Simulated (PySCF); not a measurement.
# C₂H₈B₂BrN: magnetic properties

What do calculations give for the magnetic properties of C₂H₈B₂BrN (`BNB(Br)CC`)?

Computed with PySCF 2.14.0 and routines of our own; the level stands in each step. Atoms count from 0.

### Step 1. The starting structure

14 atoms, charge 0, multiplicity 1; geometry from: GFN2-xTB.

### Step 2. Magnetic properties: GIAO PBE0/pcSseg-1

Job settings and geometry (Å):

```
{"job": {"kind": "mag", "xc": "PBE0", "basis": "pcSseg-1", "isotopologues": 2}, "charge": 0, "multiplicity": 1}
B      2.880040    -0.141053     0.106475
N      1.566776     0.363938     0.232045
B      0.310789    -0.294479     0.236579
Br     0.228308    -2.164059     0.047013
C     -1.019574     0.565387     0.388318
C     -2.320897    -0.224623     0.551568
H      3.768150     0.620672     0.132654
H      3.058214    -1.287803    -0.019661
H      1.504626     1.368653     0.337109
H     -0.916607     1.251146     1.237855
H     -1.118469     1.215208    -0.490664
H     -2.282308    -0.851161     1.440595
H     -3.170050     0.449444     0.644784
H     -2.489675    -0.871741    -0.306785
```

Method: GIAO PBE0/pcSseg-1 magnetisability, rotational g tensor and spin-rotation constants, non-relativistic, gas phase.

Launch:

```
OMP_NUM_THREADS=1 python excited_run.py task.json out
```

The driver reads the jobs from task.json and runs them one after another.

Standard output:

```text
coarse grid: 52952 points
cycle   1  E = -2758.8619011797  dE = -7.080e-01  |g| = 7.907e-01  |ddm| = 3.281e+00
cycle   2  E = -2758.8595021187  dE =  2.399e-03  |g| = 5.675e-01  |ddm| = 6.874e-01
cycle   3  E = -2758.9071944728  dE = -4.769e-02  |g| = 1.730e-01  |ddm| = 4.492e-01
cycle   4  E = -2758.9134410494  dE = -6.247e-03  |g| = 4.401e-02  |ddm| = 1.436e-01
cycle   5  E = -2758.9138530352  dE = -4.120e-04  |g| = 1.018e-02  |ddm| = 3.587e-02
cycle   6  E = -2758.9138770437  dE = -2.401e-05  |g| = 1.221e-03  |ddm| = 8.312e-03
cycle   7  E = -2758.9138773084  dE = -2.647e-07  |g| = 4.647e-04  |ddm| = 1.467e-03
final grid: 111880 points
cycle   8  E = -2758.9138879361  dE = -6.300e-09  |g| = 5.414e-04  |ddm| = 1.530e-03
cycle   9  E = -2758.9138879019  dE =  3.421e-08  |g| = 6.583e-04  |ddm| = 1.049e-03
cycle  10  E = -2758.9138880083  dE = -1.064e-07  |g| = 6.240e-05  |ddm| = 5.553e-04
cycle  11  E = -2758.9138880091  dE = -7.444e-10  |g| = 5.374e-06  |ddm| = 5.266e-05
converged SCF energy = -2758.9138880091

Magnetisability tensor (1e-30 J/T^2)
    -1184.04      -25.48      -13.69
      -25.48    -1174.10       33.99
      -13.69       33.99    -1473.65
isotropic -1277.26   principal values   -1477.85  -1204.62  -1149.32
isotropic susceptibility -76.919 1e-6 cm^3/mol

Inertial axes            a          b          c
rot. const./GHz      2.4358     1.9811     1.1083
chi total           -71.218    -70.574    -88.964
chi diamagnetic    -555.878   -732.709  -1172.588
chi paramagnetic    484.660    662.135   1083.624
quadrupole/D A       -5.785      5.691      0.094
g nuclear            0.5381     0.5959     0.5641
g electronic        -0.5546    -0.6162    -0.5642
g total             -0.0165    -0.0203    -0.0001

Spin-rotation constants (kHz, H = +C I.J)
atom  isotope        aa         bb         cc
  0    11B        0.979      0.671      0.159
  1    14N        0.260      0.350      0.044
  2    11B        0.881      0.728      0.215
  3   79Br        4.731      1.853      0.449
  6     1H        0.036     -0.050     -0.110
  7     1H       -0.176      0.142     -0.106
  8     1H       -0.257      0.206     -0.133
  9     1H       -0.267     -0.084     -0.055
 10     1H       -0.264     -0.158     -0.015
 11     1H       -0.252     -0.165     -0.010
 12     1H       -0.055     -0.132     -0.119
 13     1H       -0.245     -0.100     -0.044
  4    13C*       0.341      0.307      0.154
  5    13C*       0.322      0.256      0.154
* in the singly substituted isotopologue

Isotopologues: g along a, b, c
2H    at 6,7,8,9,10,11,    -0.0151    -0.0167    -0.0002
10B   at 0                 -0.0168    -0.0207    -0.0001
```

Wall time 30 s (1 thread of Intel Xeon Platinum 8488C, shared host); peak memory 0.91 GiB.

In short:

```csv
quantity,value
magnetisability,-1277·10⁻³⁰ J/T²
molar susceptibility,-76.9·10⁻⁶ cm³/mol
"rotational g (a, b, c)","-0.0165, -0.0203, -0.0001"
```

The fields below are evaluated on a grid from the run's orbitals.

Frontier orbitals at PBE0/pcSseg-1, with the share of their density that lies nearest to each atom:

| orbital | energy (eV) | lies on |
| --- | --- | --- |
| HOMO | -8.07 | Br3 77 % |
| LUMO | -1.25 | B0, B2 about 31 % each; H6, H7 about 9 % each; Br3 7 % |

ELF in a plane through or near 10 of the atoms.

Ten even steps from ' ' (0.00) to '@' (1.00):
```
                                                        
                                                        
                                                        
                                                        
                                                        
          ..      ::%%##      ....                      
      ::%%@@%%    **@@@@==  ::++**--    ..==..          
      ##@@@@@@++  ++@@@@--  --**##++  ::@@@@%%          
    ::@@@@@@@@%%::**####--..++::..++--%%@@@@@@==        
    ..%%@@@@@@..::@@==**##::@@++::@@==##@@@@@@==        
      ::**##==%%==##**%%--@@##%%**%%##..####++..        
          ==@@@@%%--..::==--==::  --****==..            
        ..%%@@@@@@==  ==##%%**--    ++++--              
        ::@@@@@@@@..--##----==##--  ..::..              
          **@@%%..  ##%%--**::%%##::                    
            ::..  ..##%%==::++%%##--                    
                    ++########**==..                    
                    ::--====----..                      
                                                        
                                                        
```
The map spans 12.7 Å across and 9.6 Å up, centred on the molecule. Atoms in the plane (x, y in Å): B0 (-2.9, -0.1), N1 (-1.6, 0.4), B2 (-0.3, -0.3), Br3 (-0.2, -2.2), C4 (1.0, 0.6), C5 (2.3, -0.2), H6 (-3.8, 0.6), H7 (-3.1, -1.3), H8 (-1.5, 1.4), H12 (3.2, 0.5).

On the surface of density 0.002 e/bohr³ the electrostatic potential runs from -0.61 to 1.80 V.

### Step 3. Magnetic properties: common gauge origin B3LYP/6-31G*

The job, as its differences from that of step 2:

```diff
@@ -1,2 +1,2 @@
-{"job": {"kind": "mag", "xc": "PBE0", "basis": "pcSseg-1", "isotopologues": 2}, "charge": 0, "multiplicity": 1}
+{"job": {"kind": "mag", "xc": "B3LYP", "basis": "6-31G*", "gauge": [0, 0, 0], "scf": {"aux": "def2-qzvpp-jkfit"}}, "charge": 0, "multiplicity": 1}
 B      2.880040    -0.141053     0.106475
```

Level: common gauge origin B3LYP/6-31G* magnetisability, rotational g tensor and spin-rotation constants, non-relativistic, gas phase.

Standard output:

```text
final grid: 111880 points
cycle   1  E = -2759.4044461649  dE = -5.780e-01  |g| = 4.963e-01  |ddm| = 3.344e+00
cycle   2  E = -2759.3846481573  dE =  1.980e-02  |g| = 5.833e-01  |ddm| = 9.494e-01
cycle   3  E = -2759.4657402114  dE = -8.109e-02  |g| = 7.809e-02  |ddm| = 5.102e-01
cycle   4  E = -2759.4670713894  dE = -1.331e-03  |g| = 3.181e-02  |ddm| = 1.029e-01
cycle   5  E = -2759.4673031501  dE = -2.318e-04  |g| = 5.510e-03  |ddm| = 2.947e-02
cycle   6  E = -2759.4673099758  dE = -6.826e-06  |g| = 1.376e-03  |ddm| = 7.034e-03
cycle   7  E = -2759.4673104357  dE = -4.598e-07  |g| = 2.384e-04  |ddm| = 1.752e-03
cycle   8  E = -2759.4673104436  dE = -7.914e-09  |g| = 4.606e-05  |ddm| = 2.373e-04
cycle   9  E = -2759.4673104440  dE = -4.111e-10  |g| = 2.146e-05  |ddm| = 8.208e-05
converged SCF energy = -2759.4673104440

Magnetisability tensor (1e-30 J/T^2)
    -5140.75      297.47     -256.81
      297.47    -5613.72      299.06
     -256.81      299.06    -8385.82
isotropic -6380.10   principal values   -8442.84  -5703.44  -4994.01
isotropic susceptibility -384.218 1e-6 cm^3/mol

Inertial axes            a          b          c
rot. const./GHz      2.4358     1.9811     1.1083
chi total          -309.064   -335.162   -508.429
chi diamagnetic    -554.532   -731.646  -1171.493
chi paramagnetic    245.468    396.484    663.063
quadrupole/D A       -6.087      5.870      0.217
g nuclear            0.5381     0.5959     0.5641
g electronic        -0.2809    -0.3690    -0.3452
g total              0.2572     0.2269     0.2189

Spin-rotation constants (kHz, H = +C I.J)
atom  isotope        aa         bb         cc
  0    11B        0.679      0.627      0.109
  1    14N        0.218      0.263     -0.005
  2    11B        0.173      0.418     -0.199
  3   79Br        3.985      1.479      0.394
  6     1H        0.222      0.803      0.293
  7     1H       -0.909      0.348     -0.289
  8     1H        0.610     -0.237     -0.033
  9     1H        0.105     -0.408     -0.052
 10     1H       -0.053     -0.386     -0.092
 11     1H       -0.741     -0.129     -0.277
 12     1H        0.023      0.764      0.437
 13     1H       -0.882     -0.051     -0.317
  4    13C*       0.097      0.100     -0.032
  5    13C*       0.126      0.171      0.056
* in the singly substituted isotopologue
```

Wall time 6 s (1 thread of Intel Xeon Platinum 8488C, shared host); peak memory 0.58 GiB.

It converged, yet the result is unsound: a common gauge origin replaces GIAOs, so the magnetic properties depend on where the origin lies.

### Step 4. Magnetic properties: common gauge origin BP86/cc-pVDZ in tetrahydrofuran

The job, as its differences from that of step 3:

```diff
@@ -1,2 +1,2 @@
-{"job": {"kind": "mag", "xc": "B3LYP", "basis": "6-31G*", "gauge": [0, 0, 0], "scf": {"aux": "def2-qzvpp-jkfit"}}, "charge": 0, "multiplicity": 1}
+{"job": {"kind": "mag", "xc": "BP86", "basis": "cc-pVDZ", "gauge": [0, 0, 0], "solvent": "tetrahydrofuran"}, "charge": 0, "multiplicity": 1}
 B      2.880040    -0.141053     0.106475
```

Method: common gauge origin BP86/cc-pVDZ magnetisability, non-relativistic, IEF-PCM tetrahydrofuran.

Standard output:

```text
coarse grid: 52952 points
cycle   1  E = -2759.8947324453  dE = -6.383e-01  |g| = 5.570e-01  |ddm| = 7.364e+00
cycle   2  E = -2759.7854870686  dE =  1.092e-01  |g| = 8.661e-01  |ddm| = 2.597e+00
cycle   3  E = -2759.9754373012  dE = -1.900e-01  |g| = 1.257e-01  |ddm| = 1.412e+00
cycle   4  E = -2759.9792437389  dE = -3.806e-03  |g| = 4.115e-02  |ddm| = 2.518e-01
cycle   5  E = -2759.9796284883  dE = -3.847e-04  |g| = 9.530e-03  |ddm| = 7.480e-02
cycle   6  E = -2759.9796514481  dE = -2.296e-05  |g| = 2.328e-03  |ddm| = 2.376e-02
cycle   7  E = -2759.9796528746  dE = -1.427e-06  |g| = 8.876e-04  |ddm| = 5.798e-03
final grid: 111880 points
cycle   8  E = -2759.9796674890  dE =  3.926e-07  |g| = 1.484e-03  |ddm| = 5.314e-03
cycle   9  E = -2759.9796661293  dE =  1.360e-06  |g| = 2.559e-03  |ddm| = 7.901e-03
cycle  10  E = -2759.9796681641  dE = -2.035e-06  |g| = 1.519e-04  |ddm| = 5.011e-03
cycle  11  E = -2759.9796681692  dE = -5.176e-09  |g| = 2.973e-05  |ddm| = 2.518e-04
cycle  12  E = -2759.9796681694  dE = -2.124e-10  |g| = 4.474e-06  |ddm| = 5.280e-05
converged SCF energy = -2759.9796681694

Magnetisability tensor (1e-30 J/T^2)
    -4744.48      205.98     -178.00
      205.98    -4145.72      332.64
     -178.00      332.64    -7124.52
isotropic -5338.24   principal values   -7177.65  -4778.98  -4058.10
isotropic susceptibility -321.476 1e-6 cm^3/mol

Inertial axes            a          b          c
rot. const./GHz      2.4358     1.9811     1.1083
chi total          -285.363   -246.820   -432.246
chi diamagnetic    -553.615   -732.886  -1171.438
chi paramagnetic    268.251    486.067    739.191
quadrupole/D A       -7.797      7.825     -0.027
```

It took 7.7 s on 1 thread of Intel Xeon Platinum 8488C, shared host; peak memory 0.59 GiB.

It converged, yet the result is unsound: a common gauge origin replaces GIAOs, so the magnetic properties depend on where the origin lies.

### Step 5. Magnetic properties: common gauge origin BP86/cc-pVDZ

The job, as its differences from that of step 4:

```diff
@@ -1,2 +1,2 @@
-{"job": {"kind": "mag", "xc": "BP86", "basis": "cc-pVDZ", "gauge": [0, 0, 0], "solvent": "tetrahydrofuran"}, "charge": 0, "multiplicity": 1}
+{"job": {"kind": "mag", "xc": "BP86", "basis": "cc-pVDZ", "gauge": [10, 10, 10], "scf": {"max_cycle": 99}}, "charge": 0, "multiplicity": 1}
 B      2.880040    -0.141053     0.106475
```

With the program's defaults for keys left out, this is: common gauge origin BP86/cc-pVDZ magnetisability, rotational g tensor and spin-rotation constants, non-relativistic, gas phase.

Standard output:

```text
final grid: 111880 points
cycle   1  E = -2759.8895686084  dE = -6.335e-01  |g| = 5.620e-01  |ddm| = 7.364e+00
cycle   2  E = -2759.7794078074  dE =  1.102e-01  |g| = 8.732e-01  |ddm| = 2.612e+00
cycle   3  E = -2759.9711990535  dE = -1.918e-01  |g| = 1.319e-01  |ddm| = 1.432e+00
cycle   4  E = -2759.9756827517  dE = -4.484e-03  |g| = 4.366e-02  |ddm| = 2.693e-01
cycle   5  E = -2759.9761352412  dE = -4.525e-04  |g| = 9.750e-03  |ddm| = 7.946e-02
cycle   6  E = -2759.9761605393  dE = -2.530e-05  |g| = 2.381e-03  |ddm| = 2.305e-02
cycle   7  E = -2759.9761620460  dE = -1.507e-06  |g| = 7.476e-04  |ddm| = 5.445e-03
cycle   8  E = -2759.9761621905  dE = -1.444e-07  |g| = 2.707e-04  |ddm| = 1.753e-03
cycle   9  E = -2759.9761622109  dE = -2.045e-08  |g| = 3.909e-05  |ddm| = 4.979e-04
cycle  10  E = -2759.9761622113  dE = -4.220e-10  |g| = 1.547e-05  |ddm| = 1.035e-04
converged SCF energy = -2759.9761622113

Magnetisability tensor (1e-30 J/T^2)
  -579104.10   292847.37   266373.50
   292847.37  -550514.55   279479.96
   266373.50   279479.96  -563067.90
isotropic -564228.85   principal values -858005.90-830014.66  -4665.99
isotropic susceptibility -33978.656 1e-6 cm^3/mol

Inertial axes            a          b          c
rot. const./GHz      2.4358     1.9811     1.1083
chi total        -38193.893 -28362.252 -35379.823
chi diamagnetic    -554.604   -732.193  -1171.713
chi paramagnetic -37639.289 -27630.059 -34208.110
quadrupole/D A       -6.440      6.323      0.117
g nuclear            0.5381     0.5959     0.5641
g electronic        43.0713    25.7153    17.8110
g total             43.6094    26.3112    18.3752

Spin-rotation constants (kHz, H = +C I.J)
atom  isotope        aa         bb         cc
  0    11B       -0.213     -1.133     -1.234
  1    14N       -0.444      0.072     -0.360
  2    11B       -5.099      0.790     -2.558
  3   79Br        0.887      2.574     -0.510
  6     1H       -4.755     -4.081     -3.895
  7     1H        1.059     -6.082     -3.094
  8     1H      -11.362     -1.084     -5.570
  9     1H      -12.014     -1.583     -3.155
 10     1H       -3.203      5.426     -2.608
 11     1H       -6.354      0.262      1.993
 12     1H       -4.277      5.238      0.779
 13     1H        3.627      8.694      2.788
  4    13C*      -1.736      0.896     -0.520
  5    13C*      -0.625      1.256      0.375
* in the singly substituted isotopologue
```

Wall time 14 s (1 thread of Intel Xeon Platinum 8488C, shared host).

It converged, yet the result is unsound: a common gauge origin replaces GIAOs, so the magnetic properties depend on where the origin lies.

### Step 6. Results

| quantity | value |
| --- | --- |
| magnetisability (step 2, GIAO PBE0/pcSseg-1) | -1277·10⁻³⁰ J/T² |
| molar susceptibility (step 2, GIAO PBE0/pcSseg-1) | -76.9·10⁻⁶ cm³/mol |
| rotational g (a, b, c) (step 2, GIAO PBE0/pcSseg-1) | -0.0165, -0.0203, -0.0001 |
| surface potential, least and greatest | -0.61 V and 1.80 V |
| runs | 0 failed, 3 ended on unsound input |

Steps that list no spin-orbit terms leave them out, which matters at and beside the heavy atoms. At PBE0/pcSseg-1, counted by nearest atom on the grid, the HOMO lies on Br3 77 %, the LUMO on B0, B2 about 31 % each; H6, H7 about 9 % each. Vibrational averaging and real surroundings are missing from these values.
